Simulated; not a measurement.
**Cu27O2 slab: levels of theory**

Aim: for Cu27O2 slab, compare levels of theory; the runs are single point and relaxing the atoms.

Program: an electronic-structure code. Level of theory: DFT RPBE, scalar-relativistic, plane waves, PAW, and further levels as typed in the inputs. These are calculated values, not measurements.

## 1. Starting point

Symmetry: Cm, No. 8, monoclinic system. Conventional cell: a = 13.282 Å, b = 7.669 Å, c = 21.174 Å, α = 90.00°, β = 90.00°, γ = 90.00°. Around Cu (site symmetry m) lie 9 Cu at 2.56 Å. Cu (site symmetry 1) is surrounded by 9 Cu at 2.56 Å. Around Cu (site symmetry 1) lie 12 Cu at 2.56 Å. Cu (site symmetry m) is surrounded by 12 Cu at 2.56 Å. Only part of the 19 independent sites is listed.

Coordinates:

```xyz
29
Lattice="7.6686 0.0000 0.0000 3.8343 6.6412 0.0000 0.0000 0.0000 21.1742" Properties=species:S:1:pos:R:3 pbc="T T T"
Cu    1.2781    0.7379    8.5000
Cu    3.8343    0.7379    8.5000
Cu    6.3905    0.7379    8.5000
Cu    2.5562    2.9516    8.5000
Cu    5.1124    2.9516    8.5000
Cu    7.6686    2.9516    8.5000
Cu    3.8343    5.1654    8.5000
Cu    6.3905    5.1654    8.5000
Cu    8.9467    5.1654    8.5000
Cu    0.0000    1.4758   10.5871
Cu    2.5562    1.4758   10.5871
Cu    5.1124    1.4758   10.5871
Cu    1.2781    3.6895   10.5871
Cu    3.8343    3.6895   10.5871
Cu    6.3905    3.6895   10.5871
Cu    2.5562    5.9033   10.5871
Cu    5.1124    5.9033   10.5871
Cu    7.6686    5.9033   10.5871
Cu    0.0000    0.0000   12.6742
Cu    2.5562    0.0000   12.6742
Cu    5.1124    0.0000   12.6742
Cu    1.2781    2.2137   12.6742
Cu    3.8343    2.2137   12.6742
Cu    6.3905    2.2137   12.6742
Cu    2.5562    4.4275   12.6742
Cu    5.1124    4.4275   12.6742
Cu    7.6686    4.4275   12.6742
O     4.4706    2.2184   14.9742
O     5.7542    2.2184   14.9742
```

## 2. Single point: Cu27O2 slab, moments ++

It takes the final geometry of an earlier run.

A dipole layer in the vacuum cancels the field that periodic copies would set up if the slab's two faces differ.

input.yaml

```yaml
crystal:
  lattice:
    - [7.668573042, 0.0, 0.0]
    - [3.834286521, 6.6411790651, 0.0]
    - [0.0, 0.0, 21.1742424462]
  atoms:
    - { symbol: Cu, position: [0.1111111111, 0.1111111111, 0.4014311266] }
    - { symbol: Cu, position: [0.4444444444, 0.1111111111, 0.4014311266] }
    - { symbol: Cu, position: [0.7777777778, 0.1111111111, 0.4014311266] }
    - { symbol: Cu, position: [0.1111111111, 0.4444444444, 0.4014311266] }
    - { symbol: Cu, position: [0.4444444445, 0.4444444444, 0.4014311266] }
    - { symbol: Cu, position: [0.7777777778, 0.4444444444, 0.4014311266] }
    - { symbol: Cu, position: [0.1111111111, 0.7777777778, 0.4014311266] }
    - { symbol: Cu, position: [0.4444444444, 0.7777777778, 0.4014311266] }
    - { symbol: Cu, position: [0.7777777778, 0.7777777778, 0.4014311266] }
    - { symbol: Cu, position: [-0.1111111111, 0.2222222222, 0.5] }
    - { symbol: Cu, position: [0.2222222222, 0.2222222222, 0.5] }
    - { symbol: Cu, position: [0.5555555556, 0.2222222222, 0.5] }
    - { symbol: Cu, position: [-0.1111111111, 0.5555555556, 0.5] }
    - { symbol: Cu, position: [0.2222222222, 0.5555555556, 0.5] }
    - { symbol: Cu, position: [0.5555555556, 0.5555555556, 0.5] }
    - { symbol: Cu, position: [-0.1111111111, 0.8888888889, 0.5] }
    - { symbol: Cu, position: [0.2222222222, 0.8888888889, 0.5] }
    - { symbol: Cu, position: [0.5555555556, 0.8888888889, 0.5] }
    - { symbol: Cu, position: [0.0, 0.0, 0.5985688734] }
    - { symbol: Cu, position: [0.3333333333, 0.0, 0.5985688734] }
    - { symbol: Cu, position: [0.6666666667, 0.0, 0.5985688734] }
    - { symbol: Cu, position: [0.0, 0.3333333333, 0.5985688734] }
    - { symbol: Cu, position: [0.3333333333, 0.3333333333, 0.5985688734] }
    - { symbol: Cu, position: [0.6666666667, 0.3333333333, 0.5985688734] }
    - { symbol: Cu, position: [0.0, 0.6666666667, 0.5985688734] }
    - { symbol: Cu, position: [0.3333333333, 0.6666666667, 0.5985688734] }
    - { symbol: Cu, position: [0.6666666667, 0.6666666667, 0.5985688734] }
    - { symbol: O, position: [0.4159517709, 0.3340432506, 0.7071914135], spin: 1.0 }
    - { symbol: O, position: [0.5833383119, 0.3340432506, 0.7071914135], spin: 1.0 }
magnetization:
  spin_polarized: true
scf:
  occupations: { method: gaussian, width: 0.1 }
output:
  forces: true
  populations: true
hamiltonian:
  xc: rpbe
kpoints:
  mp_grid: { grid: [3, 3, 1] }
efield:
  axis: 3
  dipole_correction: true
```

Command:

```bash
$ dft run input.yaml --threads 8 --pin off --max-ram 24576MiB --backend cpu --events-out ev --progress --plain --runs-dir out
```

What it wrote (excerpt; [...] marks lines left out):

```text
Warning: RAYON_NUM_THREADS=8 ignored (pool sized by the plan → 8); use --threads N
[...]
Pseudopotentials: kind: paw
Pseudopotential: Cu, paw, valence charge 19, recommended cutoff 420 eV (normal), Cu.paw
Pseudopotential: O, paw, valence charge 6, recommended cutoff 420 eV (normal), O.paw
Functional definition: RPBE
[...]
Crystal: 29 atoms, lattice volume = 1078.370 Å³
Basis set: ecut = 420 eV, 21041 PW (Γ), exchange–correlation on 108×108×288 points (8 copies of the dense FFT grid, shifted against one another)
Bands: 317, of which v1, the nominal top of the filled ones, is band 263 counted from 1 (262 counted from 0)
Symmetry: 2 space group operations
k-points: 4 of 9 (time reversal used)
[...]
Starting moments: Σ|m| = 2 μB on 2 of 29 sites
[...]
SCF iter   1: F=—  HF=-180168.054470 eV  |F-HF|=—  |Δ(HF+E_count)|=         —  Δρ=7.17e-2 (↑6.65e-2 ↓7.17e-2)  dr2=1.42e2  dr2_m=1.63e0  M=0.069 μB ∫|m|=0.296 μB  β_m=0.30  ethr=3.10e-3  p=-0.000 e·Å  D=-5.49e-6 V/Å  ΔV_dip=0.00 eV  dr2_dipole=4.13e0  V_vac-E_F(+/−)=4.28/4.28 eV  [...]
spin=Collinear: LDOS preconditioning applied to the charge; magnetization (m = ρ↑ − ρ↓) channel mixes plain (no charge-response kernel on spin).
[...]
spin-set hold released at iteration 12 (site moments contracting): the magnetisation degrees of freedom join the quasi-Newton model from the next iteration; the mixer history was flushed
[...]
--- Forces (eV/Å), atoms counted from 1 ---
  atom   1  Cu     0.00000000     0.00579778    -0.09315474
  atom   2  Cu     0.02339123     0.00087827    -0.17266283
  atom   3  Cu    -0.02339123     0.00087827    -0.17266283
  atom   4  Cu     0.01012750    -0.00086538    -0.14241498
  atom   5  Cu     0.00000000     0.00025884    -0.23380728
  atom   6  Cu    -0.01012750    -0.00086538    -0.14241498
  atom   7  Cu     0.00568275    -0.01798636    -0.10937275
  atom   8  Cu    -0.00568275    -0.01798636    -0.10937275
[...]
--- Band table (eV; the first three rows and the last of 8) ---
[...]
--- Löwdin populations: 29 sites ---
  site symbol       q [e]    m [muB]
     0     Cu     18.8656    -0.0224
     1     Cu     18.8725    -0.0177
     2     Cu     18.8725    -0.0177
     3     Cu     18.8640    -0.0158
     4     Cu     18.8808    -0.0231
     5     Cu     18.8640    -0.0158
     6     Cu     18.8626    -0.0166
     7     Cu     18.8626    -0.0166
     8     Cu     18.8560    -0.0193
     9     Cu     18.8402    -0.0066
    10     Cu     18.8402    -0.0066
    11     Cu     18.8238    -0.0042
    12     Cu     18.8452    -0.0027
    13     Cu     18.8363    -0.0057
    14     Cu     18.8363    -0.0057
    15     Cu     18.8467    -0.0037
    16     Cu     18.8474    -0.0026
    17     Cu     18.8467    -0.0037
    18     Cu     18.8564    -0.0206
    19     Cu     18.8564    -0.0206
    20     Cu     18.8671    -0.0170
    21     Cu     18.8785    -0.0090
    22     Cu     18.7587    -0.0149
    23     Cu     18.7587    -0.0149
    24     Cu     18.8542    -0.0192
    25     Cu     18.8679    -0.0174
    26     Cu     18.8542    -0.0192
    27      O      6.1522     0.6555
    28      O      6.1522     0.6555
  spilling = 0.007200 (of n_electrons = 525.000000)
```

Run time: 64 s. Hardware: 8 threads of Intel Xeon Platinum 8375C at 2.90GHz (Ice Lake), shared host; peak memory 9.8 GiB.

Site by site:

```tsv
atom	moment in the atom's sphere (μB)	Löwdin electrons
Cu1	-0.01	18.87
Cu2	-0.01	18.87
Cu3	-0.01	18.87
Cu4	-0.01	18.86
Cu5	-0.02	18.88
Cu6	-0.01	18.86
Cu7	-0.01	18.86
Cu8	-0.01	18.86
Cu9	-0.01	18.86
Cu10	-0.01	18.84
Cu11	-0.01	18.84
Cu12	0.00	18.82
Cu13	-0.01	18.85
Cu14	0.00	18.84
Cu15	0.00	18.84
Cu16	-0.01	18.85
Cu17	0.00	18.85
Cu18	-0.01	18.85
Cu19	-0.01	18.86
Cu20	-0.01	18.86
Cu21	-0.01	18.87
Cu22	-0.01	18.88
Cu23	0.01	18.76
Cu24	0.01	18.76
Cu25	-0.01	18.85
Cu26	-0.01	18.87
Cu27	-0.01	18.85
O28	0.39	6.15
O29	0.39	6.15
```

The Löwdin counts miss 3.78 of the 525 electrons, which the atomic orbitals do not span, so they are no charges.

## 3. Single point: r2SCAN

It takes the final geometry of an earlier run.

Edit input.yaml of step 2 so:

```diff
@@ -43,3 +43,3 @@
 hamiltonian:
-  xc: rpbe
+  xc: r2scan
 kpoints:
```

Command:

```bash
$ dft run input.yaml --threads 8 --pin off --max-ram 24576MiB --backend cpu --events-out ev --progress --plain --runs-dir out
```

What it wrote (excerpt; [...] marks lines left out):

```text
[...]
this state was not tested for a lower state beside it, because the mixer in use, unlike msr1, does not test its closes by its own steps (another_mixer; see scf.mixing.algorithm and scf.lower_state_search)
SCF converged after 18 iterations
Magnetization: 0.9766 μB (262.9883 up, 262.0117 down)
Absolute magnetization: 2.0158 μB (∫|ρ↑−ρ↓|, with the PAW one-centre terms)
Spin contamination: 0.6522 ħ² per cell (⟨S²⟩ above its minimum at these occupations)
[...]
Free energy (F): -180165.189539 eV
[...]
E sigma→0 (E₀):  -180165.138211 eV
Entropy (-TS):   -0.102655 eV (-3.540 meV/atom)
Fermi energy:    1.568820 eV
Dipole field:    D = -0.028722 V/Å  (p = -0.171168 e·Å, saw-weighted, corrected)
Work function:   Φ+ = 5.3886 eV   Φ− = 4.7804 eV
[...]
     1     Cu     18.8743    -0.0181
     2     Cu     18.8743    -0.0181
     3     Cu     18.8650    -0.0159
     4     Cu     18.8852    -0.0259
     5     Cu     18.8650    -0.0159
     6     Cu     18.8646    -0.0176
     7     Cu     18.8646    -0.0176
     8     Cu     18.8597    -0.0197
     9     Cu     18.8385    -0.0071
    10     Cu     18.8385    -0.0071
    11     Cu     18.8227    -0.0047
    12     Cu     18.8464    -0.0023
    13     Cu     18.8347    -0.0066
    14     Cu     18.8347    -0.0066
    15     Cu     18.8464    -0.0042
    16     Cu     18.8481    -0.0021
    17     Cu     18.8464    -0.0042
    18     Cu     18.8603    -0.0210
    19     Cu     18.8603    -0.0210
    20     Cu     18.8720    -0.0181
    21     Cu     18.8854    -0.0092
    22     Cu     18.7575    -0.0168
    23     Cu     18.7575    -0.0168
    24     Cu     18.8583    -0.0190
    25     Cu     18.8726    -0.0181
    26     Cu     18.8583    -0.0190
    27      O      6.1489     0.7118
    28      O      6.1489     0.7118
  spilling = 0.007126 (of n_electrons = 525.000000)
```

It took 2.1 min on 8 threads of Intel Xeon Platinum 8375C at 2.90GHz (Ice Lake), shared host; peak memory 14 GiB.

By site:

```tsv
atom	moment in the atom's sphere (μB)	Löwdin electrons
Cu1	-0.02	18.87
Cu2	-0.01	18.87
Cu3	-0.01	18.87
Cu4	-0.01	18.86
Cu5	-0.02	18.89
Cu6	-0.01	18.86
Cu7	-0.01	18.86
Cu8	-0.01	18.86
Cu9	-0.01	18.86
Cu10	-0.01	18.84
Cu11	-0.01	18.84
Cu12	0.00	18.82
Cu13	-0.01	18.85
Cu14	0.00	18.83
Cu15	0.00	18.83
Cu16	-0.01	18.85
Cu17	0.00	18.85
Cu18	-0.01	18.85
Cu19	-0.01	18.86
Cu20	-0.01	18.86
Cu21	-0.01	18.87
Cu22	-0.01	18.89
Cu23	0.01	18.76
Cu24	0.01	18.76
Cu25	-0.01	18.86
Cu26	-0.01	18.87
Cu27	-0.01	18.86
O28	0.45	6.15
O29	0.45	6.15
```

The Löwdin counts miss 3.74 of the 525 electrons, which the atomic orbitals do not span, so they are no charges.

(Continued in part 2 of 2.)
